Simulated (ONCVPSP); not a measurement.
# Es, ONCV: a sweep of the scale of all radii

One potential is built and tested. Then the scale of all radii is changed, to learn what it costs or gains.

The numbers are computed with ONCVPSP 4.0.1 (revPBE, scalar-relativistic, spin-unpolarised reference atom).

### Step 1. The atom and the settings

The settings as typed:

```json
{
 "element": "einsteinium (Es, Z = 99)",
 "type": "optimised norm-conserving Vanderbilt (ONCV)",
 "frozen core": "[Xe] 4f14 5d10",
 "valence charge": "21",
 "reference configuration": "5f11 6s2 6p6 7s2",
 "partial waves": "6s+7s: rc 2.02 bohr, ncon 4, nbas 7, qcut 6.6 1/bohr, 2 projectors; 6p: rc 1.52 bohr, ncon 5, nbas 8, qcut 4.1 1/bohr, 2 projectors, debl 2.3 Ha; d scattering state at 0.22 Ha: rc 1.56 bohr, ncon 4, nbas 7, qcut 4.8 1/bohr, 1 projector; 5f: rc 1.34 bohr, ncon 4, nbas 9, qcut 10.8 1/bohr, 2 projectors, debl 3.4 Ha",
 "local potential": "polynomial inside 1.08 bohr (lpopt 5, dvloc0 -1 Ha)",
 "core correction": "Teter function, fcfact 4.25, rcfact 1.45"
}
```

The outer shells as boxes (Hund's rule for the drawing; the calculation is spin-unpolarised):

```
[Xe] core
4f [↑↓][↑↓][↑↓][↑↓][↑↓][↑↓][↑↓]
5d [↑↓][↑↓][↑↓][↑↓][↑↓]
5f [↑↓][↑↓][↑↓][↑↓][↑ ][↑ ][↑ ]
6s [↑↓]
6p [↑↓][↑↓][↑↓]
7s [↑↓]
```

### Step 2. Generation of the first potential

Input file Es.dat:

```
# ATOM AND REFERENCE CONFIGURATION
# atsym  z   nc   nv     iexc    psfile
  Es 99.00   13    4  -102130      upf
#
#   n    l    f
    1    0    2.00
    2    0    2.00
    2    1    6.00
    3    0    2.00
    3    1    6.00
    3    2   10.00
    4    0    2.00
    4    1    6.00
    4    2   10.00
    4    3   14.00
    5    0    2.00
    5    1    6.00
    5    2   10.00
    5    3   11.00
    6    0    2.00
    6    1    6.00
    7    0    2.00
#
# PSEUDOPOTENTIAL AND OPTIMIZATION
# lmax
    3
#
#   l,   rc,      ep,       ncon, nbas, qcut
    0    2.02    0.00    4    7    6.60
    1    1.52    0.00    5    8    4.10
    2    1.56    0.22    4    7    4.80
    3    1.34    0.00    4    9   10.80
#
# LOCAL POTENTIAL
# lloc, lpopt,  rc(5),   dvloc0
    4    5    1.08   -1.00
#
# VANDERBILT-KLEINMAN-BYLANDER PROJECTORs
# l, nproj, debl
    0    2    3.50
    1    2    2.30
    2    1    2.80
    3    2    3.40
#
# MODEL CORE CHARGE
# icmod, fcfact, rcfact
    3    4.25    1.45
#
# LOG DERIVATIVE ANALYSIS
# epsh1, epsh2, depsh
   -4.00    5.00    0.02
#
# OUTPUT GRID
# rlmax, drl
    6.00    0.01
#
# TEST CONFIGURATIONS
# ncnf
    4
# nvcnf
#   n    l    f
    4
    5    3   11.00
    6    0    2.00
    6    1    6.00
    7    0    1.00
#
    4
    5    3   11.00
    6    0    2.00
    6    1    6.00
    7    0    0.00
#
    4
    5    3   10.00
    6    0    2.00
    6    1    6.00
    7    0    0.00
#
    4
    5    3   11.00
    6    0    2.00
    6    1    5.00
    7    0    2.00
#
```

Run with:

```sh
$ oncvpsp.x < Es.dat > Es.out
```

Output in Es.out (without the consistency checks and plot data):

```text
ONCVPSP  (Optimized Norm-Conservinng Vanderbilt PSeudopotential)
scalar-relativistic version 4.0.1

#   n    l    f        energy (Ha)
    1    0    2.00    -5.1220816E+03
    2    0    2.00    -9.8562084E+02
    2    1    6.00    -7.9379928E+02
    3    0    2.00    -2.5451336E+02
    3    1    6.00    -2.0222947E+02
    3    2   10.00    -1.6235874E+02
    4    0    2.00    -6.7509144E+01
    4    1    6.00    -5.0509318E+01
    4    2   10.00    -3.5321101E+01
    4    3   14.00    -1.9862805E+01
    5    0    2.00    -1.5419661E+01
    5    1    6.00    -9.9984082E+00
    5    2   10.00    -4.8305402E+00
    5    3   11.00    -1.6551669E-01
    6    0    2.00    -2.1365209E+00
    6    1    6.00    -9.0045206E-01
    7    0    2.00    -1.4459531E-01

Reference configufation results
  iterations    34
  all-electron total energy (Ha)   -3.38316779D+04

Begin loop to  construct optimized pseudo wave functions
and semi-local pseudopoentials for all angular momenta

Calculating optimized projector #   1

 for l=   0

    Fraction of norm inside rc  0.951173
    Optimizing pswf for qcut=   6.61 a_B^-1,  ecut=  21.83 Ha
    Residual kinetic energy error=  6.87D-07 Ha

    Energy error per electron        Cutoff
         Ha          eV             Ha
         0.01000     0.27211       11.35
         0.00100     0.02721       14.80
         0.00010     0.00272       17.38
         0.00001     0.00027       19.37

Calculating optimized projector #   2

 for l=   0

    Fraction of norm inside rc  0.052282
    Optimizing pswf for qcut=   6.61 a_B^-1,  ecut=  21.83 Ha
    Residual kinetic energy error=  7.11D-07 Ha

    Energy error per electron        Cutoff
         Ha          eV             Ha
         0.01000     0.27211        8.63
         0.00100     0.02721       13.28
         0.00010     0.00272       16.67
         0.00001     0.00027       19.19

   Wellstate for l =  1  n =  8
     eigenvalue =   1.3995
     asymptotic potential =   1.8995
     half-point radius =  4.3388

Calculating optimized projector #   1

 for l=   1

    Fraction of norm inside rc  0.458967
    Optimizing pswf for qcut=   4.10 a_B^-1,  ecut=   8.41 Ha
    Residual kinetic energy error=  4.49D-02 Ha

    Energy error per electron        Cutoff
         Ha          eV             Ha
         0.01000     0.27211       21.35
         0.00100     0.02721       60.02
         0.00010     0.00272       75.23
         0.00001     0.00027       85.81

Calculating optimized projector #   2

 for l=   1

    Fraction of norm inside rc  0.068088
    Optimizing pswf for qcut=   4.10 a_B^-1,  ecut=   8.41 Ha
    Residual kinetic energy error=  2.33D-02 Ha

    Energy error per electron        Cutoff
         Ha          eV             Ha
         0.01000     0.27211       13.05
         0.00100     0.02721       88.27
         0.00010     0.00272      109.60
         0.00001     0.00027      121.56

   Wellstate for l =  2  n =  6
     eigenvalue =   0.2200
     asymptotic potential =   0.7200
     half-point radius =  2.7889

Calculating optimized projector #   1

 for l=   2

    Fraction of norm inside rc  0.188229
    Optimizing pswf for qcut=   4.81 a_B^-1,  ecut=  11.55 Ha
    Residual kinetic energy error=  2.79D-03 Ha

    Energy error per electron        Cutoff
         Ha          eV             Ha
         0.01000     0.27211        5.25
         0.00100     0.02721       54.36
         0.00010     0.00272       71.02
         0.00001     0.00027       99.20

   Wellstate for l =  3  n =  7
     eigenvalue =   3.2345
     asymptotic potential =   3.7345
     half-point radius =  3.0827

Calculating optimized projector #   1

 for l=   3

    Fraction of norm inside rc  0.716678
    Optimizing pswf for qcut=  10.80 a_B^-1,  ecut=  58.27 Ha
    Residual kinetic energy error=  2.40D-04 Ha

    Energy error per electron        Cutoff
         Ha          eV             Ha
         0.01000     0.27211       46.73
         0.00100     0.02721       53.68
         0.00010     0.00272       92.44
         0.00001     0.00027      193.99

Calculating optimized projector #   2

 for l=   3

    Fraction of norm inside rc  0.069987
    Optimizing pswf for qcut=  10.80 a_B^-1,  ecut=  58.27 Ha
    Residual kinetic energy error=  3.53D-04 Ha

    Energy error per electron        Cutoff
         Ha          eV             Ha
         0.01000     0.27211       46.09
         0.00100     0.02721       54.64
         0.00010     0.00272       78.28
         0.00001     0.00027      208.69

Construct Vanderbilt / Kleinmman-Bylander projectors

B matrix Hermiticity error, ll=   0
   1   2    2.2037E-04

  Orthonormal projector coefficients  1.6840E+01  1.6166E+00

B matrix Hermiticity error, ll=   1
   1   2   -2.8236E-04

  Orthonormal projector coefficients  2.4326E+01  6.1782E+00

B matrix Hermiticity error, ll=   3
   1   2   -7.2158E-04

  Orthonormal projector coefficients -4.2602E+00 -2.2521E+00

Model core correction analysis
  based on d2Exc/dn_idn_j

d2excae - all-electron derivatives

   -1.518470D-02   -1.455392D-02   -1.067165D-02   -1.777634D-03
   -1.455377D-02   -2.183377D-02   -1.688088D-02   -1.013623D-03
   -1.067146D-02   -1.688081D-02   -1.980285D-02   -3.068626D-03
   -1.777184D-03   -1.013318D-03   -3.067345D-03   -2.774156D-02

d2excps - pseudofunction derivatives with no core correction

   -2.628459D-02   -2.164284D-02   -1.318602D-02   -2.283715D-03
   -2.164297D-02   -2.254973D-02   -1.744130D-02   -1.132074D-03
   -1.318587D-02   -1.744120D-02   -2.043713D-02   -3.114173D-03
   -2.283283D-03   -1.131756D-03   -3.112886D-03   -2.776092D-02

rms 2nd derivative error    3.860452E-03

rmatch, rhocmatch    0.9265   18.4871

Teter function model core charge with specified parameters

d2excps - pseudofunction derivatives with core correction

   -1.702238D-02   -1.526001D-02   -1.101969D-02   -1.857641D-03
   -1.525996D-02   -1.745709D-02   -1.509213D-02   -8.495097D-04
   -1.101952D-02   -1.509200D-02   -1.910921D-02   -3.025823D-03
   -1.857190D-03   -8.491986D-04   -3.024539D-03   -2.773295D-02

rms 2nd derivative error    1.385709E-03

Pseudoatom total energy -143.598194

Diagnostic tests using Vanderbilt-Kleinman-Bylander pseudopotentials
  1 or more projectors used as specified by nproj input data

   l    rcore       rmatch      e in        delta e   norm test  slope test

   0   2.0285197   2.0901099  -2.1365209   0.0000024   1.0002008   1.0001930
   0   2.0285197   2.0901099  -0.1445953   0.0000020   1.0000328   1.0000262

   1   1.5222155   1.5684333  -0.9004521  -0.0000128   1.0000586   1.0000797
   1   1.5222155   1.5684333   1.3995479   0.0000237   1.0001996   1.0001996

   2   1.5684333   1.6160543   0.2200000   0.0000327   0.9999830   0.9999830

   3   1.3425132   1.3832748  -0.1655167  -0.0000002   1.0002435   1.0002230
   3   1.3425132   1.3832748   3.2344833   0.0000922   1.0006422   1.0006422

 Testing for bound ghosts
   n   l    E NL Schr. Eq   E Basis Diag.   E Cutoff

       0                      -10.502603     46.33  WARNING - GHOST(-)
   1   0       -2.136519       -2.136507     46.33
   2   0       -0.144593       -0.104977     46.33

   2   1       -0.900465       -0.898862    130.11

   4   3       -0.165517       -0.161693    273.91

 Testing for highly-localized positive-energy ghosts
       l    <radius>/rc     E Basis Diag.   E Cutoff

       1        0.331577        0.339044    130.11  WARNING - GHOST(+)

Test configuration 0

   n   l     f        eae           eps        diff
   1   0  2.0000-5122.08155033
   2   0  2.0000 -985.62083927
   2   1  6.0000 -793.79928340
   3   0  2.0000 -254.51335557
   3   1  6.0000 -202.22947438
   3   2 10.0000 -162.35874127
   4   0  2.0000  -67.50914399
   4   1  6.0000  -50.50931772
   4   2 10.0000  -35.32110082
   4   3 14.0000  -19.86280492
   5   0  2.0000  -15.41966124
   5   1  6.0000   -9.99840822
   5   2 10.0000   -4.83054024
   5   3 11.0000   -0.16551669   -0.16551691   -2.23D-07
   6   0  2.0000   -2.13652091   -2.13651854    2.37D-06
   6   1  6.0000   -0.90045206   -0.90046488   -1.28D-05
   7   0  2.0000   -0.14459531   -0.14459328    2.03D-06

    Total energies and differences
      AE_ref= -3.38316779D+04  AE_tst= -3.38316779D+04  dif=  0.00D+00
      PS_ref= -1.43598194D+02  PS_tst= -1.43598194D+02  dif=  5.68D-14
      PSP excitation error= -5.68D-14

Test configuration 1

   n   l     f        eae           eps        diff
   1   0  2.0000-5122.32791375
   2   0  2.0000 -985.86629426
   2   1  6.0000 -794.04474972
   3   0  2.0000 -254.75802283
   3   1  6.0000 -202.47413578
   3   2 10.0000 -162.60342242
   4   0  2.0000  -67.75392369
   4   1  6.0000  -50.75411417
   4   2 10.0000  -35.56588802
   4   3 14.0000  -20.10750996
   5   0  2.0000  -15.66453540
   5   1  6.0000  -10.24348141
   5   2 10.0000   -5.07596848
   5   3 11.0000   -0.41157977   -0.41166884   -8.91D-05
   6   0  2.0000   -2.38432626   -2.38414431    1.82D-04
   6   1  6.0000   -1.14781298   -1.14775717    5.58D-05
   7   0  1.0000   -0.34227582   -0.34226270    1.31D-05

    Total energies and differences
      AE_ref= -3.38316779D+04  AE_tst= -3.38314370D+04  dif=  2.41D-01
      PS_ref= -1.43598194D+02  PS_tst= -1.43357117D+02  dif=  2.41D-01
      PSP excitation error= -1.79D-04

Test configuration 2

   n   l     f        eae           eps        diff
   1   0  2.0000-5122.61438786
   2   0  2.0000 -986.15131552
   2   1  6.0000 -794.32978176
   3   0  2.0000 -255.04182686
   3   1  6.0000 -202.75792909
   3   2 10.0000 -162.88724608
   4   0  2.0000  -68.03788763
   4   1  6.0000  -51.03809794
   4   2 10.0000  -35.84985443
   4   3 14.0000  -20.39135171
   5   0  2.0000  -15.94858422
   5   1  6.0000  -10.52779656
   5   2 10.0000   -5.36074147
   5   3 11.0000   -0.69653022   -0.69680818   -2.78D-04
   6   0  2.0000   -2.67171974   -2.67131003    4.10D-04
   6   1  6.0000   -1.43266757   -1.43245803    2.10D-04

    Total energies and differences
      AE_ref= -3.38316779D+04  AE_tst= -3.38309836D+04  dif=  6.94D-01
      PS_ref= -1.43598194D+02  PS_tst= -1.42903409D+02  dif=  6.95D-01
      PSP excitation error= -4.78D-04

Test configuration 3

   n   l     f        eae           eps        diff
   1   0  2.0000-5123.19632559
   2   0  2.0000 -986.74220529
   2   1  6.0000 -794.92030161
   3   0  2.0000 -255.64194850
   3   1  6.0000 -203.35806918
   3   2 10.0000 -163.48714639
   4   0  2.0000  -68.63646897
   4   1  6.0000  -51.63629962
   4   2 10.0000  -36.44806181
   4   3 14.0000  -20.99057222
   5   0  2.0000  -16.54419954
   5   1  6.0000  -11.11966280
   5   2 10.0000   -5.94513736
   5   3 10.0000   -1.24231506   -1.24419536   -1.88D-03
   6   0  2.0000   -3.20077192   -3.20523247   -4.46D-03
   6   1  6.0000   -1.91795009   -1.91725099    6.99D-04

    Total energies and differences
      AE_ref= -3.38316779D+04  AE_tst= -3.38300177D+04  dif=  1.66D+00
      PS_ref= -1.43598194D+02  PS_tst= -1.41938326D+02  dif=  1.66D+00
      PSP excitation error=  2.62D-04

Test configuration 4

   n   l     f        eae           eps        diff
   1   0  2.0000-5122.49751623
   2   0  2.0000 -986.02826479
   2   1  6.0000 -794.20711437
   3   0  2.0000 -254.91297153
   3   1  6.0000 -202.62907800
   3   2 10.0000 -162.75846572
   4   0  2.0000  -67.90932740
   4   1  6.0000  -50.90969772
   4   2 10.0000  -35.72141096
   4   3 14.0000  -20.26236312
   5   0  2.0000  -15.82035886
   5   1  6.0000  -10.40090327
   5   2 10.0000   -5.23559599
   5   3 11.0000   -0.56434522   -0.56367544    6.70D-04
   6   0  2.0000   -2.53874099   -2.53790659    8.34D-04
   6   1  5.0000   -1.28158101   -1.28289300   -1.31D-03
   7   0  2.0000   -0.39709042   -0.39697371    1.17D-04

    Total energies and differences
      AE_ref= -3.38316779D+04  AE_tst= -3.38305937D+04  dif=  1.08D+00
      PS_ref= -1.43598194D+02  PS_tst= -1.42511224D+02  dif=  1.09D+00
      PSP excitation error= -2.78D-03
```

It took 9.3 s on 1 thread, shared host.

Partial waves on a coarse radial grid (AE all-electron, PS pseudo):

| r (bohr) | 6s AE | 6s PS | 5f AE | 5f PS |
| --- | --- | --- | --- | --- |
| 0.101 | -0.2950 | 0.0560 | -0.2412 | 0.0017 |
| 0.202 | 0.3861 | 0.1209 | -0.5240 | 0.0249 |
| 0.303 | 0.0824 | 0.2014 | -0.3119 | 0.1074 |
| 0.404 | -0.4769 | 0.3002 | 0.1193 | 0.2737 |
| 0.505 | -0.5756 | 0.4156 | 0.5173 | 0.5098 |
| 0.606 | -0.2864 | 0.5416 | 0.7928 | 0.7607 |
| 0.707 | 0.1410 | 0.6687 | 0.9443 | 0.9584 |
| 0.808 | 0.5343 | 0.7861 | 1.0014 | 1.0607 |
| 0.909 | 0.8216 | 0.8835 | 0.9969 | 1.0661 |
| 1.010 | 0.9930 | 0.9525 | 0.9561 | 1.0031 |
| 1.111 | 1.0665 | 0.9882 | 0.8962 | 0.9139 |
| 1.212 | 1.0675 | 0.9898 | 0.8281 | 0.8304 |
| 1.313 | 1.0201 | 0.9601 | 0.7583 | 0.7581 |
| 1.414 | 0.9435 | 0.9047 | 0.6903 | 0.6901 |
| 1.515 | 0.8522 | 0.8309 | 0.6262 | 0.6260 |
| 1.616 | 0.7559 | 0.7463 | 0.5668 | 0.5667 |
| 1.717 | 0.6612 | 0.6578 | 0.5125 | 0.5124 |
| 1.818 | 0.5720 | 0.5712 | 0.4633 | 0.4632 |
| 1.919 | 0.4905 | 0.4904 | 0.4189 | 0.4188 |
| 2.020 | 0.4176 | 0.4175 | 0.3789 | 0.3788 |
| 2.121 | 0.3534 | 0.3533 | 0.3430 | 0.3430 |
| 2.222 | 0.2976 | 0.2975 | 0.3109 | 0.3108 |
| 2.323 | 0.2496 | 0.2495 | 0.2821 | 0.2820 |
| 2.424 | 0.2086 | 0.2085 | 0.2563 | 0.2563 |
| 2.525 | 0.1738 | 0.1738 | 0.2332 | 0.2332 |
| 2.626 | 0.1445 | 0.1445 | 0.2125 | 0.2124 |

Densities times 4π (e/bohr³); a dash where the program caps the true core:

| r (bohr) | pseudo valence | true core | model core |
| --- | --- | --- | --- |
| 0.101 | 0.6656 | – | 77.18 |
| 0.303 | 2.568 | – | 66.85 |
| 0.505 | 13.43 | – | 49.95 |
| 0.707 | 23.38 | 70.47 | 31.91 |
| 0.909 | 19.15 | 20.79 | 17.17 |
| 1.111 | 11.95 | 5.116 | 7.578 |
| 1.313 | 7.611 | 1.193 | 2.627 |
| 1.515 | 4.652 | 0.2762 | 0.6565 |
| 1.717 | 2.709 | 0.0644 | 0.09614 |
| 1.919 | 1.552 | 0.0152 | 0.00334 |
| 2.121 | 0.8984 | 0.003631 | 0.001004 |
| 2.323 | 0.5363 | 0.0008767 | 0.001375 |
| 2.525 | 0.3351 | 0.0002139 | 0.0002411 |

### Step 3. The configuration tests of the same run

Energies count from the reference configuration 5f11 6s2 6p6 7s2; the error is all-electron less pseudo.

| valence configuration | charge | ΔE all-electron (eV) | error AE − PS (meV) |
| --- | --- | --- | --- |
| 5f11 6s2 6p6 7s1 | +1 | 6.555 | -4.9 |
| 5f11 6s2 6p6 7s0 | +2 | 18.893 | -13 |
| 5f10 6s2 6p6 7s0 | +3 | 45.174 | +7.1 |
| 5f11 6s2 6p5 7s2 | +1 | 29.502 | -76 |

### Step 4. Does it scatter like the atom?

Taken from the files of the generation run. The phase is arctan(r·R′/R) of the radial function R, unwrapped, with energies in Ha. A pole is an energy at which the radial function vanishes at the test radius. The pseudo phase is shifted by a multiple of π to meet the all-electron one at the reference energy. Levels narrower than the energy grid can be missing from the poles. n/a: a narrow level or a reset projector energy made the automatic matching unsafe. The last column is the largest difference on the grid between −0.5 and +0.5 Ha.

| channel | radius (bohr) | reference (Ha) | poles AE | poles PS | window around the reference with phases within 0.05 rad (Ha) | largest difference near zero (rad) |
| --- | --- | --- | --- | --- | --- | --- |
| s | 2.05 | -0.14 | -1.83, 4.81 | -1.83, 4.68 | the whole range | 0.000 |
| p | 1.54 | -0.90 | 2.58 | 2.59 | n/a | n/a |
| d | 1.59 | 0.22 | none | 0.06 | above 0.1 | 3.066 |
| f | 1.36 | -0.17 | 1.21 | 1.21 | the whole range | 0.000 |

Phases (rad) along the scan:

| E (Ha) | d AE | d PS | f AE | f PS |
| --- | --- | --- | --- | --- |
| -3.98 | 1.350 | 4.401 | 1.196 | 1.196 |
| -3.50 | 1.302 | 4.373 | 1.153 | 1.153 |
| -3.02 | 1.259 | 4.338 | 1.093 | 1.093 |
| -2.54 | 1.211 | 4.292 | 1.002 | 1.002 |
| -2.06 | 1.149 | 4.231 | 0.850 | 0.850 |
| -1.58 | 1.065 | 4.143 | 0.558 | 0.557 |
| -1.10 | 0.939 | 4.011 | -0.034 | -0.034 |
| -0.62 | 0.731 | 3.797 | -0.755 | -0.755 |
| -0.14 | 0.368 | 3.434 | -1.170 | -1.170 |
| 0.34 | -0.178 | -0.172 | -1.378 | -1.378 |
| 0.82 | -0.688 | -0.646 | -1.500 | -1.500 |
| 1.30 | -1.002 | -0.957 | -1.585 | -1.585 |
| 1.78 | -1.184 | -1.145 | -1.652 | -1.652 |
| 2.26 | -1.296 | -1.264 | -1.712 | -1.712 |
| 2.74 | -1.373 | -1.346 | -1.773 | -1.773 |
| 3.22 | -1.428 | -1.406 | -1.840 | -1.840 |
| 3.70 | -1.471 | -1.453 | -1.922 | -1.922 |
| 4.18 | -1.505 | -1.491 | -2.033 | -2.033 |
| 4.66 | -1.535 | -1.523 | -2.199 | -2.199 |

### Step 5. Convergence and ghost test

From the same output: the cutoffs (Ha) at which the residual kinetic energy of the hardest occupied pseudo-wave falls to 1 and 0.1 mHa per electron are 60 Ha and 92 Ha.

The program's own ghost test: GHOST(-) flagged for s at -285.8 eV; GHOST(+) flagged for p at 9.2 eV.

Cutoff (Ha) at which the first wave of each channel reaches a given error (Ha per electron):

| error | s | p | d | f |
| --- | --- | --- | --- | --- |
| 1.0e-02 | 11.3 | 21.3 | 5.3 | 46.7 |
| 3.2e-03 | 13.2 | 35.2 | 7.4 | 50.4 |
| 1.0e-03 | 14.8 | 60.0 | 54.4 | 53.7 |
| 3.2e-04 | 16.2 | 68.5 | 64.9 | 58.0 |
| 1.0e-04 | 17.4 | 75.2 | 71.0 | 92.4 |
| 3.2e-05 | 18.5 | 80.8 | 77.7 | 174.6 |
| 1.0e-05 | 19.4 | 85.8 | 99.2 | 194.0 |

(Continued in part 2 of 3.)
